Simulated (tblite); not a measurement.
# C6H9N (cyclopentanecarbonitrile): GFN1-xTB

What is the energy change on altering one bond length of C6H9N (cyclopentanecarbonitrile) at GFN1-xTB? 

The results are computed with tblite 0.8.0.

16 further runs of the same task are left out: 16 set aside as unsound or not needed.

## Step 1: The system as given

The species is C6H9N (16 atoms), meant as a singlet with charge 0. As SMILES, `N#CC1CCCC1`. Geometry: relaxed at GFN2-xTB. This is one conformer, not always the lowest.

Bond lengths: N1–C2 1.143 Å, C2–C3 1.443 Å, C3–C4 1.535 Å, C4–C5 1.533 Å, C5–C6 1.542 Å, C3–C7 1.535 Å, C6–C7 1.533 Å, C3–H8 1.094 Å, C4–H9 1.090 Å, C4–H10 1.091 Å, C5–H11 1.089 Å, C5–H12 1.090 Å, C6–H13 1.090 Å, C6–H14 1.089 Å, C7–H15 1.090 Å, C7–H16 1.091 Å. Some angles: N1–C2–C3 179.5°, C2–C3–C4 110.4°, C2–C3–C7 110.4°, C4–C3–C7 102.6°, C3–C4–C5 104.1°, C4–C5–C6 106.1°, C5–C6–C7 106.2°, C3–C7–C6 104.2°, C2–C3–H8 108.2°, C4–C3–H8 112.6°.

## Step 2: Energy and forces at GFN1-xTB

The input, xtb_job.py:

```python
import json
import numpy as np
from tblite.interface import Calculator
from tblite.interface import symbols_to_numbers

geometry = """
N      1.173140    -2.699560     0.438090
C      0.872210    -1.627660     0.698910
C      0.486550    -0.274610     1.017420
C      1.094530     0.707680     0.006810
C      0.194500     0.578770    -1.226950
C     -1.170470     0.079760    -0.711720
C     -1.021650    -0.083270     0.805490
H      0.795820    -0.064740     2.045940
H      2.137280     0.482790    -0.215420
H      1.038890     1.715910     0.420300
H      0.107270     1.529910    -1.750490
H      0.618900    -0.145900    -1.921840
H     -1.413610    -0.880040    -1.167310
H     -1.973060     0.775240    -0.953500
H     -1.604340    -0.919010     1.191670
H     -1.335960     0.824720     1.322600
"""
lines = [l.split() for l in geometry.strip().splitlines()]
symbols = [l[0] for l in lines]
numbers = np.array(symbols_to_numbers(symbols))
positions = np.array([l[1:4] for l in lines], float) / 0.52917721

calc = Calculator("GFN1-xTB", numbers, positions, charge=0, uhf=0)
calc.set("accuracy", 0.1)
calc.add("spin-polarization", 1.0)
result = calc.singlepoint()

print(f"Total energy: {result.get('energy') * 627.5095:.8f} kcal/mol")
eps = np.atleast_2d(result.get("orbital-energies")) * 27.211386
occ = np.atleast_2d(result.get("orbital-occupations"))
filled = occ.sum(axis=0) if eps.shape[0] == 1 else occ[0]
homo = np.nonzero(filled > 0.5)[0].max()
print(f"HOMO {eps[0, homo]:.4f} eV")
if homo + 1 < eps.shape[1]:
    print(f"LUMO {eps[0, homo + 1]:.4f} eV, gap {eps[0, homo + 1] - eps[0, homo]:.4f} eV")
mu = result.get("dipole") * 2.541746
print(f"|mu|: {np.linalg.norm(mu):.4f} D, components " + " ".join(f"{c:.4f}" for c in mu))
q = result.get("charges")
g = result.get("gradient")
print("atom     charge      dE/dx        dE/dy        dE/dz   (Eh/bohr)")
for i, s in enumerate(symbols):
    print(f"{s:<2}{i + 1:<3} {q[i]:9.4f} {g[i, 0]:12.7f} {g[i, 1]:12.7f} {g[i, 2]:12.7f}")
print(f"gradient norm {np.linalg.norm(g):.6f} Eh/bohr")
out = {k: np.asarray(result.get(k)).tolist() for k in ("energy", "gradient", "charges", "dipole", "orbital-energies", "orbital-occupations")}
out.update(symbols=symbols, positions=(positions * 0.529177210903).tolist())
json.dump(out, open("results.json", "w"))
```

Command:

```
$ python xtb_job.py
```

Output:

```text
------------------------------------------------------------
  cycle        total energy    energy error   density error
------------------------------------------------------------
      1     -20.56867090601  -2.0892682E+01   4.4343967E-01
      2     -20.67657303525  -1.0790213E-01   2.7994391E-01
      3     -20.68004550926  -3.4724740E-03   1.4965438E-01
      4     -20.71422290557  -3.4177396E-02   4.3812292E-03
      5     -20.71430673100  -8.3825424E-05   5.8912377E-04
      6     -20.71430865692  -1.9259253E-06   1.0379032E-04
      7     -20.71430869284  -3.5919435E-08   2.2912748E-05
      8     -20.71430869419  -1.3452564E-09   6.7811990E-06
      9     -20.71430869422  -3.5523584E-11   2.1507882E-06
     10     -20.71430869423  -5.2864380E-12   2.1392615E-07
------------------------------------------------------------

 total:                                   0.040 sec
Total energy: -12998.42549156 kcal/mol
HOMO -12.8426 eV
LUMO -6.0668 eV, gap 6.7758 eV
|mu|: 3.9317 D, components -1.1364 3.7066 0.6547
atom     charge      dE/dx        dE/dy        dE/dz   (Eh/bohr)
N 1     -0.3135   -0.0030208    0.0109048    0.0028654
C 2      0.2017   -0.0000887   -0.0006490   -0.0010456
C 3     -0.0151    0.0009748   -0.0053261   -0.0026270
C 4     -0.0445   -0.0008613   -0.0008623    0.0000012
C 5     -0.0500    0.0005638    0.0000629   -0.0004575
C 6     -0.0500   -0.0006170   -0.0003354   -0.0000533
C 7     -0.0445    0.0009467   -0.0002699   -0.0005787
H 8      0.0480    0.0005159   -0.0020180   -0.0005761
H 9      0.0375   -0.0008504    0.0006737    0.0003129
H 10     0.0316   -0.0001279   -0.0016475   -0.0002480
H 11     0.0300    0.0005925   -0.0018352    0.0004769
H 12     0.0348   -0.0006388    0.0013643    0.0013433
H 13     0.0348    0.0004008    0.0017596    0.0009735
H 14     0.0300    0.0010439   -0.0017076    0.0003320
H 15     0.0375    0.0002894    0.0011396   -0.0000971
H 16     0.0316    0.0008772   -0.0012537   -0.0006219
gradient norm 0.014388 Eh/bohr
```

Wall time 0.41 s (1 thread of Intel Xeon at 2.50GHz (Skylake/Cascade Lake), shared host).

## Step 3: The distorted shape, same level

The input, geom.xyz:

```xyz
16

N      1.199312    -2.984930     0.595167
C      0.898382    -1.913030     0.855987
C      0.512722    -0.559980     1.174497
C      1.120702     0.422310     0.163887
C      0.220672     0.293400    -1.069873
C     -1.144298    -0.205610    -0.554643
C     -0.995478    -0.368640     0.962567
H      0.821992    -0.350110     2.203017
H      2.163452     0.197420    -0.058343
H      1.065062     1.430540     0.577377
H      0.107270     1.529910    -1.750490
H      0.645072    -0.431270    -1.764763
H     -1.387438    -1.165410    -1.010233
H     -1.946888     0.489870    -0.796423
H     -1.578168    -1.204380     1.348747
H     -1.309788     0.539350     1.479677
```

The input, calc.py:

```python
import json
import numpy as np
from ase.io import read
from tblite.ase import TBLite
from ase.units import kcal, mol as mol_
from ase.units import Debye

system = read("geom.xyz")
start = system.get_positions()

system.calc = TBLite(
    method="GFN1-xTB",
    charge=0,
    multiplicity=1,
    accuracy=0.1,
    spin_polarization=1.0,
)
print(f"Potential energy: {system.get_potential_energy() / (kcal / mol_):.6f} kcal/mol")
print(f"Dipole: {np.linalg.norm(system.get_dipole_moment()) / Debye:.4f} D")
print("Charges:", np.round(system.get_charges(), 4))
print("Forces (eV/angstrom):")
for a, F in zip(system, system.get_forces()):
    print(f"{a.symbol:<2} {F[0]:11.6f} {F[1]:11.6f} {F[2]:11.6f}")
json.dump(dict(energy=system.get_potential_energy(), forces=system.get_forces().tolist(), dipole=system.get_dipole_moment().tolist(), charges=system.get_charges().tolist(),
               symbols=system.get_chemical_symbols(), start=start.tolist(), final=system.positions.tolist()), open("results.json", "w"))
```

Command:

```
$ python calc.py
```

Output:

```text
------------------------------------------------------------
  cycle        total energy    energy error   density error
------------------------------------------------------------
      1     -20.53183542449  -2.0840235E+01   4.3884489E-01
      2     -20.64052085459  -1.0868543E-01   2.7846085E-01
      3     -20.64550353203  -4.9826774E-03   1.4907503E-01
      4     -20.67875605370  -3.3252522E-02   4.4451534E-03
      5     -20.67884109145  -8.5037745E-05   6.3444097E-04
      6     -20.67884305684  -1.9653903E-06   1.0129857E-04
      7     -20.67884308978  -3.2940431E-08   2.1298122E-05
      8     -20.67884309081  -1.0285852E-09   6.6826371E-06
      9     -20.67884309085  -4.2408743E-11   2.1170858E-06
     10     -20.67884309085  -3.6948222E-12   3.6246256E-07
------------------------------------------------------------

 total:                                   0.040 sec
Potential energy: -12976.169949 kcal/mol
Dipole: 3.7433 D
Charges: [-0.3122  0.2013 -0.0146 -0.0443 -0.0268 -0.0497 -0.0445  0.0491  0.0385
  0.033  -0.0026  0.0337  0.0366  0.0317  0.0382  0.0326]
Forces (eV/angstrom):
N     0.153820   -0.556735   -0.146343
C     0.007274    0.025398    0.053097
C    -0.081045    0.265452    0.092014
C    -0.015485    0.276419   -0.193147
C    -0.393583    3.267033   -1.602192
C     0.075052    0.272449   -0.118750
C    -0.039638    0.037120    0.020851
H    -0.021476    0.112778    0.018945
H     0.039224   -0.028661   -0.035118
H     0.024768    0.063615    0.036644
H     0.377763   -3.948336    2.142715
H    -0.010182    0.239298   -0.212831
H     0.014284   -0.085454   -0.081013
H    -0.070850    0.052935   -0.002388
H    -0.014743   -0.057024   -0.004987
H    -0.045183    0.063715    0.032503
```

Run time: 1.3 s. Hardware: 1 thread of Intel Xeon at 2.50GHz (Skylake/Cascade Lake), shared host; peak memory 0.091 GiB.

## Step 4: Results

Level: GFN1-xTB.

| quantity | value |
| --- | --- |
| first shape: total energy | -20.71431 Eh |
| first shape: dipole moment | 3.93 D |
| first shape: HOMO energy | -12.84 eV |
| first shape: LUMO energy | -6.07 eV |
| first shape: HOMO–LUMO gap | 6.78 eV |
| first shape: largest force on an atom | 0.600 eV/Å |
| distorted shape: total energy | -20.67884 Eh |
| distorted shape: dipole moment | 3.74 D |
| distorted shape: largest force on an atom | 4.508 eV/Å |
| energy change with the C5–H11 bond stretched from 1.089 to 1.416 Å | 0.965 eV |

What this shows: With the C5–H11 bond stretched from 1.089 to 1.416 Å the energy rises by 0.97 eV (93.1 kJ/mol). The first shape isn't relaxed at this level, so the change isn't measured from a minimum. The largest force (first shape) is 0.60 eV/Å: the shape isn't a stationary point for this species at this level. Mulliken charges (distorted shape) run from -0.31 on N1 to +0.20 on C2.
